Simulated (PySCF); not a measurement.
# C6H6F3N: a tour of settings

Aim: see how C6H6F3N (`Cn1ccc(C(F)(F)F)c1`) answers to the choice of functional, basis, grid and SCF options.

The runs use PySCF 2.14.0, with density-fitted response routines of our own; the level of theory stands in each step. All values are computed, except where a source is named. Atoms count from 0, in the outputs and in this text.

## 1. The starting structure

16 atoms, charge 0, multiplicity 1; geometry from: GFN2-xTB.

Bonds of the start (Å): C0–N1 1.44, N1–C2 1.36, C2–C3 1.37, C3–C4 1.41, C4–C5 1.48, C5–F6 1.35, C5–F7 1.35, C5–F8 1.35, C4–C9 1.38, C9–N1 1.35, C0–H10 1.09, C0–H11 1.09, C0–H12 1.09, C2–H13 1.07, C3–H14 1.07, C9–H15 1.07.

## 2. Nuclear shieldings: PBE0/pcSseg-1

Job settings and geometry (Å):

```
{"job": {"kind": "nmr", "xc": "PBE0", "basis": "pcSseg-1"}, "charge": 0, "multiplicity": 1}
C     -2.473478    -0.511797     0.052318
N     -1.125045    -0.020945    -0.013035
C     -0.762326     1.286897    -0.060600
C      0.602234     1.371790    -0.063604
C      1.081824     0.044434    -0.009679
C      2.502430    -0.372088    -0.003289
F      2.658119    -1.672391     0.303577
F      3.245386     0.318372     0.882302
F      3.109836    -0.199596    -1.197921
C     -0.014035    -0.787626     0.021076
H     -2.765264    -0.708007     1.087755
H     -2.562146    -1.438082    -0.515043
H     -3.152543     0.229144    -0.366916
H     -1.496774     2.066614    -0.093970
H      1.199314     2.259905    -0.097077
H     -0.055132    -1.857681     0.062695
```

Level: GIAO PBE0/pcSseg-1 NMR shielding, non-relativistic, gas phase.

Run with:

```
$ OMP_NUM_THREADS=1 python probes_run.py task.json out
```

One launch serves the whole session: the jobs run in the order shown.

What it wrote:

```text
coarse grid: 14560 points
cycle   1  E = -585.6382640492  dE =  1.962e+00  |g| = 9.143e-01  |ddm| = 3.827e+00
cycle   2  E = -585.5092152838  dE =  1.290e-01  |g| = 1.319e+00  |ddm| = 1.305e+00
cycle   3  E = -585.7872884298  dE = -2.781e-01  |g| = 6.853e-02  |ddm| = 7.636e-01
cycle   4  E = -585.7879197607  dE = -6.313e-04  |g| = 4.530e-02  |ddm| = 1.013e-01
cycle   5  E = -585.7883676789  dE = -4.479e-04  |g| = 1.084e-02  |ddm| = 5.037e-02
cycle   6  E = -585.7883904575  dE = -2.278e-05  |g| = 4.183e-03  |ddm| = 1.230e-02
cycle   7  E = -585.7883940288  dE = -3.571e-06  |g| = 8.609e-04  |ddm| = 3.708e-03
final grid: 145288 points
cycle   8  E = -585.8644331596  dE = -5.716e-05  |g| = 8.496e-03  |ddm| = 4.228e-02
cycle   9  E = -585.8644264222  dE =  6.737e-06  |g| = 1.085e-02  |ddm| = 1.698e-02
cycle  10  E = -585.8644492921  dE = -2.287e-05  |g| = 1.093e-03  |ddm| = 8.770e-03
cycle  11  E = -585.8644495097  dE = -2.177e-07  |g| = 2.730e-04  |ddm| = 9.214e-04
cycle  12  E = -585.8644495232  dE = -1.351e-08  |g| = 1.114e-04  |ddm| = 3.164e-04
cycle  13  E = -585.8644495259  dE = -2.674e-09  |g| = 3.660e-05  |ddm| = 1.304e-04
cycle  14  E = -585.8644495262  dE = -2.765e-10  |g| = 1.127e-05  |ddm| = 3.264e-05
converged SCF energy = -585.8644495262

GIAO shielding tensors (ppm)
atom      isotropic    diamagn.    paramagn.     s11        s22        s33       span
  0 C      149.854     242.137     -92.283    128.013    132.246    189.302     61.289
  1 N       92.735     333.764    -241.029     -8.029    101.410    184.824    192.853
  2 C       61.024     253.874    -192.849     -9.192     67.050    125.215    134.407
  3 C       73.011     251.247    -178.236     -4.916     59.546    164.402    169.318
  4 C       63.231     266.664    -203.433      3.719     47.580    138.396    134.676
  5 C       53.627     238.441    -184.814     50.545     52.593     57.743      7.198
  6 F      260.789     474.162    -213.373    181.394    242.740    358.235    176.841
  7 F      241.975     471.920    -229.946    163.377    225.147    337.400    174.023
  8 F      231.372     471.999    -240.627    144.816    219.909    329.393    184.577
  9 C       62.348     252.308    -189.960     -4.803     59.558    132.290    137.093
 10 H       27.849      27.535       0.315     23.745     24.956     34.847     11.102
 11 H       27.941      28.085      -0.144     22.885     26.882     34.056     11.172
 12 H       28.067      27.720       0.347     23.072     27.082     34.048     10.976
 13 H       25.161      31.824      -6.663     21.723     26.620     27.139      5.416
 14 H       25.067      32.230      -7.163     22.047     25.798     27.355      5.308
 15 H       24.765      33.627      -8.863     20.777     25.140     28.377      7.600
```

Run time: 51 s. Hardware: 1 thread of Arm Neoverse N1, shared host; peak memory 0.87 GiB.

The references, computed at this level on geometries of the same kind, shield at (ppm): 1H TMS 31.72, 13C TMS 186.9, 19F CFCl3 170.9, 15N NH3 267.7. Their shielding less the atom's gives the shift. The references are single molecules in the gas phase, so shifts against H2O, NH3, PH3, H3PO4 or CFCl3 are not on the usual liquid scales and can be off by tens of ppm. Atoms listed in one row are averaged.

```tsv
atoms	environment	σ (ppm)	δ (ppm)	δ scaled to CDCl3
C5	CF3 carbon	53.6	133.3	128.2
C2	aromatic CH next to a ring nitrogen	61.0	125.9	121.0
C9	aromatic CH next to a ring nitrogen	62.3	124.6	119.7
C4	substituted aromatic carbon	63.2	123.7	118.8
C3	aromatic CH	73.0	113.9	109.3
C0	methyl carbon bonded to N	149.9	37.1	34.3
H15	hydrogen on an aromatic CH next to a ring nitrogen	24.76	6.95	6.66
H14	hydrogen on an aromatic CH	25.07	6.65	6.38
H13	hydrogen on an aromatic CH next to a ring nitrogen	25.16	6.56	6.29
H10, H11, H12	hydrogen on a methyl carbon bonded to N	27.95	3.76	3.65
N1	pyrrole-type ring nitrogen	92.7	175.0	–
F6, F7, F8	fluorine of a CF3 group	244.7	-73.8	–
```

The scaled column applies a straight-line fit of computed shieldings to shifts measured in CDCl3, and one for carbons that bear F (root-mean-square error 0.16 ppm for H, 1.9 ppm for C).

The run also stored atomic charges by several schemes (e):

```tsv
atoms	Mulliken	IAO	Hirshfeld	ESP fit
C0	-0.04	-0.31	-0.05	-0.44
N1	-0.61	-0.05	0.00	0.34
C2	0.19	-0.12	-0.03	-0.30
C3	-0.11	-0.21	-0.09	-0.28
C4	-0.47	-0.13	-0.09	-0.10
C5	0.95	0.80	0.25	0.58
F6, F7, F8	-0.28	-0.29	-0.11	-0.20
C9	0.27	-0.10	-0.03	-0.30
```

Mayer bond orders: C0–N1 0.92, N1–C2 1.14, C2–C3 1.53, C3–C4 1.33, C4–C5 1.01, C5–F6 0.98, C5–F7 0.99, C5–F8 0.99, C4–C9 1.44, C9–N1 1.15.

Ring of atoms N1, C2, C3, C4, C9: NICS(0) -13.9, NICS(1) -10.9, NICS(1)zz -28.1 ppm (means of both faces).

## 3. Excited states and response: PBE0/def2-SVPD

Settings changed since step 2:

```diff
@@ -1,2 +1,2 @@
-{"job": {"kind": "nmr", "xc": "PBE0", "basis": "pcSseg-1"}, "charge": 0, "multiplicity": 1}
+{"job": {"kind": "uv", "xc": "PBE0", "basis": "def2-SVPD", "nstates": 6, "ntriplets": 2}, "charge": 0, "multiplicity": 1}
 C     -2.473478    -0.511797     0.052318
```

With the program's defaults for keys left out, this is: TDDFT PBE0/def2-SVPD, vertical, gas phase, core orbitals frozen in the response.

What it wrote:

```text
coarse grid: 14560 points
cycle   1  E = -585.3020386800  dE =  1.878e+00  |g| = 8.624e-01  |ddm| = 7.926e+00
cycle   2  E = -585.1830187067  dE =  1.190e-01  |g| = 1.229e+00  |ddm| = 2.972e+00
cycle   3  E = -585.4423003139  dE = -2.593e-01  |g| = 6.970e-02  |ddm| = 1.664e+00
cycle   4  E = -585.4429580180  dE = -6.577e-04  |g| = 4.460e-02  |ddm| = 1.896e-01
cycle   5  E = -585.4434013988  dE = -4.434e-04  |g| = 1.227e-02  |ddm| = 1.026e-01
cycle   6  E = -585.4434330163  dE = -3.162e-05  |g| = 3.888e-03  |ddm| = 2.935e-02
cycle   7  E = -585.4434361489  dE = -3.133e-06  |g| = 8.479e-04  |ddm| = 8.143e-03
final grid: 145288 points
cycle   8  E = -585.5199275533  dE = -5.048e-05  |g| = 8.701e-03  |ddm| = 2.038e-01
cycle   9  E = -585.5199185850  dE =  8.968e-06  |g| = 1.135e-02  |ddm| = 3.793e-02
cycle  10  E = -585.5199444839  dE = -2.590e-05  |g| = 1.031e-03  |ddm| = 1.791e-02
cycle  11  E = -585.5199446994  dE = -2.155e-07  |g| = 2.383e-04  |ddm| = 1.821e-03
cycle  12  E = -585.5199447105  dE = -1.109e-08  |g| = 1.016e-04  |ddm| = 7.103e-04
cycle  13  E = -585.5199447129  dE = -2.402e-09  |g| = 2.987e-05  |ddm| = 2.464e-04
cycle  14  E = -585.5199447131  dE = -2.019e-10  |g| = 9.950e-06  |ddm| = 6.583e-05
converged SCF energy = -585.5199447131

Static polarisability (au): isotropic 78.084, principal 55.771 79.938 98.542

Singlet excitations
state   eV       nm        f      main configurations
  1   6.1578    201.3   0.00121   H->L+1 0.96
  2   6.2669    197.8   0.06138   H->L 0.70, H-1->L 0.12, H->L+2 0.10
  3   6.5182    190.2   0.04225   H-1->L 0.42, H->L+2 0.35, H->L 0.21
  4   6.8588    180.8   0.01624   H-1->L+1 0.97
  5   7.0364    176.2   0.00505   H->L+3 0.84, H->L+4 0.12
  6   7.1644    173.1   0.02168   H->L+4 0.83, H->L+3 0.12

Triplet excitations (Tamm-Dancoff, eV): 4.4304 5.2414
```

It took 93 s on 1 thread of Arm Neoverse N1, shared host; peak memory 1.1 GiB.

Frontier orbitals and where they lie:

```tsv
orbital	eV	atoms
HOMO−3	-11.17	C3 17 %, C4 17 %, C9 13 %
HOMO−2	-10.81	C4 18 %, F6 17 %, F8 13 %
HOMO−1	-7.49	N1 26 %, C4 26 %, C3 21 %
HOMO	-6.80	C2 28 %, C9 25 %, C3 17 %
LUMO	0.23	C9 24 %, N1 18 %, C4 14 %
LUMO+1	0.42	C0 34 %, H12 11 %, H10 10 %
LUMO+2	0.99	C3 27 %, C2 19 %, C4 14 %
```

With each of the 6 states as a Gaussian band of 0.4 eV half-width at 1/e, the curve within the window shown has maxima at 194 nm (ε 4,000) L/(mol cm). Beyond the last state computed it falls off for lack of states. The curve at chosen wavelengths:

```json
{"nm": "166", "ε (L/mol/cm)": "638"}
{"nm": "168", "ε (L/mol/cm)": "906"}
{"nm": "170", "ε (L/mol/cm)": "1186"}
{"nm": "173", "ε (L/mol/cm)": "1577"}
{"nm": "175", "ε (L/mol/cm)": "1802"}
{"nm": "177", "ε (L/mol/cm)": "2011"}
{"nm": "179", "ε (L/mol/cm)": "2225"}
{"nm": "182", "ε (L/mol/cm)": "2604"}
{"nm": "184", "ε (L/mol/cm)": "2906"}
{"nm": "186", "ε (L/mol/cm)": "3232"}
{"nm": "188", "ε (L/mol/cm)": "3549"}
{"nm": "191", "ε (L/mol/cm)": "3917"}
{"nm": "193", "ε (L/mol/cm)": "4032"}
{"nm": "195", "ε (L/mol/cm)": "4015"}
{"nm": "197", "ε (L/mol/cm)": "3858"}
{"nm": "200", "ε (L/mol/cm)": "3399"}
{"nm": "202", "ε (L/mol/cm)": "2987"}
{"nm": "204", "ε (L/mol/cm)": "2535"}
{"nm": "206", "ε (L/mol/cm)": "2080"}
{"nm": "209", "ε (L/mol/cm)": "1454"}
{"nm": "211", "ε (L/mol/cm)": "1102"}
{"nm": "213", "ε (L/mol/cm)": "810"}
{"nm": "215", "ε (L/mol/cm)": "579"}
{"nm": "218", "ε (L/mol/cm)": "333"}
{"nm": "220", "ε (L/mol/cm)": "223"}
{"nm": "222", "ε (L/mol/cm)": "146"}
```

Further results of this job:

```tsv
property	computed
dipole moment (D)	5.26
polarisability (Å³)	11.57
HOMO–LUMO gap (eV)	7.03
−ε(HOMO) (eV)	6.80
```

## 4. J couplings: B3LYP/6-311G**

Settings changed since step 3:

```diff
@@ -1,2 +1,2 @@
-{"job": {"kind": "uv", "xc": "PBE0", "basis": "def2-SVPD", "nstates": 6, "ntriplets": 2}, "charge": 0, "multiplicity": 1}
+{"job": {"kind": "j", "xc": "B3LYP", "basis": "6-311G**", "scf": {"conv": 0.001, "max_cycle": 51}}, "charge": 0, "multiplicity": 1}
 C     -2.473478    -0.511797     0.052318
```

Level: B3LYP/6-311G** indirect spin-spin coupling, non-relativistic, gas phase.

What it wrote:

```text
final grid: 145288 points
cycle   1  E = -586.5093435798  dE =  1.917e+00  |g| = 1.016e+00  |ddm| = 3.592e+00
cycle   2  E = -586.3012107953  dE =  2.081e-01  |g| = 1.570e+00  |ddm| = 1.570e+00
cycle   3  E = -586.6847541877  dE = -3.835e-01  |g| = 8.624e-02  |ddm| = 9.574e-01
cycle   4  E = -586.6858082399  dE = -1.054e-03  |g| = 5.645e-02  |ddm| = 1.133e-01
cycle   5  E = -586.6865164507  dE = -7.082e-04  |g| = 1.235e-02  |ddm| = 5.008e-02
converged SCF energy = -586.6865164507

Indirect spin-spin couplings (Hz)
  i      j    bonds     total        FC       PSO       DSO        SD
  0 C    7 F    5      0.155     0.103     0.207    -0.200     0.046
  0 C    8 F    5     -0.322    -0.330     0.164    -0.184     0.027
  0 C   10 H    1    131.498   130.068     0.690     0.739         -
  0 C   11 H    1    130.903   129.482     0.674     0.747         -
  0 C   12 H    1    129.893   128.464     0.680     0.749         -
  0 C   13 H    3      2.719     2.759    -0.008    -0.033         -
  0 C   14 H    4      0.589     0.666     0.313    -0.389         -
  0 C   15 H    3      2.713     2.746    -0.030    -0.002         -
  1 N    6 F    4      0.492     0.276     0.105     0.062     0.050
  1 N    7 F    4     -0.980    -0.996    -0.287     0.083     0.221
  1 N    8 F    4     -0.465    -0.750    -0.063     0.072     0.276
  1 N   10 H    2      1.027     1.136    -0.114     0.005         -
  1 N   11 H    2      0.884     0.999    -0.117     0.001         -
  1 N   12 H    2      0.945     1.070    -0.125    -0.000         -
  1 N   13 H    2     -3.754    -4.286     0.440     0.091         -
  1 N   14 H    3     -5.152    -5.224    -0.130     0.203         -
  1 N   15 H    2     -3.481    -4.032     0.470     0.082         -
  2 C    6 F    4      1.338     1.171     0.329    -0.260     0.098
  2 C    7 F    4     -0.914    -0.775    -0.067    -0.174     0.102
  2 C    8 F    4     -0.821    -0.642    -0.086    -0.178     0.085
  2 C   10 H    3      0.403     0.540     0.099    -0.236         -
  2 C   11 H    3      4.885     5.043     0.305    -0.462         -
  2 C   12 H    3      3.728     3.840    -0.228     0.116         -
  2 C   13 H    1    173.680   172.119     0.465     1.097         -
  2 C   14 H    2      8.179     9.375    -0.852    -0.344         -
  2 C   15 H    3      6.282     6.507     0.377    -0.603         -
  3 C    6 F    3      6.871     3.777     2.188    -0.285     1.190
  3 C    7 F    3     -1.099    -0.060    -0.951     0.132    -0.221
  3 C    8 F    3     -0.987    -0.390    -0.255     0.040    -0.381
  3 C   10 H    4     -0.267    -0.163     0.194    -0.297         -
  3 C   11 H    4      0.224     0.351     0.229    -0.356         -
  3 C   12 H    4     -0.164    -0.079     0.197    -0.282         -
  3 C   13 H    2      6.762     7.881    -0.709    -0.410         -
  3 C   14 H    1    165.136   163.614     0.449     1.074         -
  3 C   15 H    3      5.767     6.029     0.270    -0.532         -
  4 C    6 F    2     30.543    33.038    -3.290     0.197     0.598
  4 C    7 F    2     35.374    36.377    -2.554     0.205     1.346
  4 C    8 F    2     33.007    33.764    -2.467     0.207     1.503
  4 C   10 H    4     -0.261    -0.199     0.159    -0.220         -
  4 C   11 H    4     -0.170    -0.126     0.172    -0.216         -
  4 C   12 H    4      0.411     0.521     0.193    -0.303         -
  4 C   13 H    3      7.468     7.681     0.257    -0.470         -
  4 C   14 H    2      2.615     3.466    -0.705    -0.147         -
  4 C   15 H    2      5.239     6.295    -0.856    -0.200         -
  5 C    6 F    1   -323.366  -301.234   -32.436     1.485     8.820
  5 C    7 F    1   -321.141  -297.603   -33.492     1.477     8.478
  5 C    8 F    1   -318.572  -295.703   -32.972     1.473     8.631
  5 C   10 H    5     -0.266    -0.273     0.117    -0.109         -
  5 C   12 H    5      0.300     0.303     0.170    -0.173         -
  5 C   13 H    4      1.229     1.207     0.265    -0.242         -
  5 C   14 H    3      2.044     1.962    -0.139     0.220         -
  5 C   15 H    3      1.337     1.294    -0.133     0.176         -
  6 F    7 F    2     64.459    30.204   -16.150    -0.177    50.581
  6 F    8 F    2     62.615    40.342   -27.712    -0.158    50.143
  6 F    9 C    3      1.657     2.472    -1.320     0.242     0.263
  6 F   13 H    5      1.925     2.032     1.023    -1.177     0.047
  6 F   14 H    4     -0.938    -0.653     1.017    -1.346     0.043
  6 F   15 H    4      1.105     1.117    -1.187     1.269    -0.095
  7 F    8 F    2     60.006    54.499   -44.214    -0.158    49.879
  7 F    9 C    3      5.402     4.527     2.224    -0.198    -1.150
  7 F   10 H    6      1.154     1.192     0.461    -0.523     0.023
  7 F   11 H    6      0.483     0.515     0.668    -0.755     0.056
  7 F   14 H    4     -0.354    -0.303    -0.725     0.758    -0.084
  7 F   15 H    4     -1.471    -1.174     1.198    -1.061    -0.434
  8 F    9 C    3      2.452     2.705     1.289    -0.101    -1.441
  8 F   10 H    6      1.361     1.372     0.689    -0.776     0.076
  8 F   11 H    6      0.467     0.496     0.414    -0.448     0.005
  8 F   12 H    6      0.495     0.505     0.602    -0.655     0.042
  8 F   14 H    4     -0.697    -0.727     0.005     0.200    -0.176
  8 F   15 H    4     -1.987    -1.732     1.018    -0.631    -0.643
  9 C   10 H    3      0.291     0.423    -0.002    -0.130         -
  9 C   11 H    3      2.792     2.920    -0.229     0.101         -
  9 C   12 H    3      6.349     6.507     0.323    -0.481         -
  9 C   13 H    3      5.402     5.649     0.362    -0.609         -
  9 C   14 H    3      5.304     5.512     0.309    -0.516         -
  9 C   15 H    1    176.767   175.298     0.237     1.232         -
 10 H   11 H    2    -11.682   -11.437     2.227    -2.472         -
 10 H   12 H    2    -12.066   -11.812     2.231    -2.485         -
 10 H   13 H    4     -0.570    -0.428     0.499    -0.642         -
 10 H   14 H    5     -0.471    -0.254     1.024    -1.241         -
 10 H   15 H    4     -0.564    -0.516     0.102    -0.149         -
 11 H   12 H    2    -12.842   -12.561     2.232    -2.513         -
 11 H   13 H    4     -0.506    -0.222     1.302    -1.586         -
 12 H   14 H    5     -0.207    -0.026     0.895    -1.076         -
 12 H   15 H    4     -0.406    -0.129     1.379    -1.657         -
 13 H   14 H    3      2.626     2.910     0.629    -0.913         -
 13 H   15 H    4      1.850     2.239     1.873    -2.262         -
 14 H   15 H    4      1.124     1.523     1.755    -2.153         -
```

Wall time 81 s (1 thread of Arm Neoverse N1, shared host); peak memory 0.95 GiB.

A normal end doesn't make this result sound: the SCF threshold of 0.001 Eh is far too loose. Its HOMO lies at -6.43 eV, against -6.75 eV in step 2 (PBE0/pcSseg-1), a different level, so the two don't compare directly.

(Continued in part 2 of 2.)
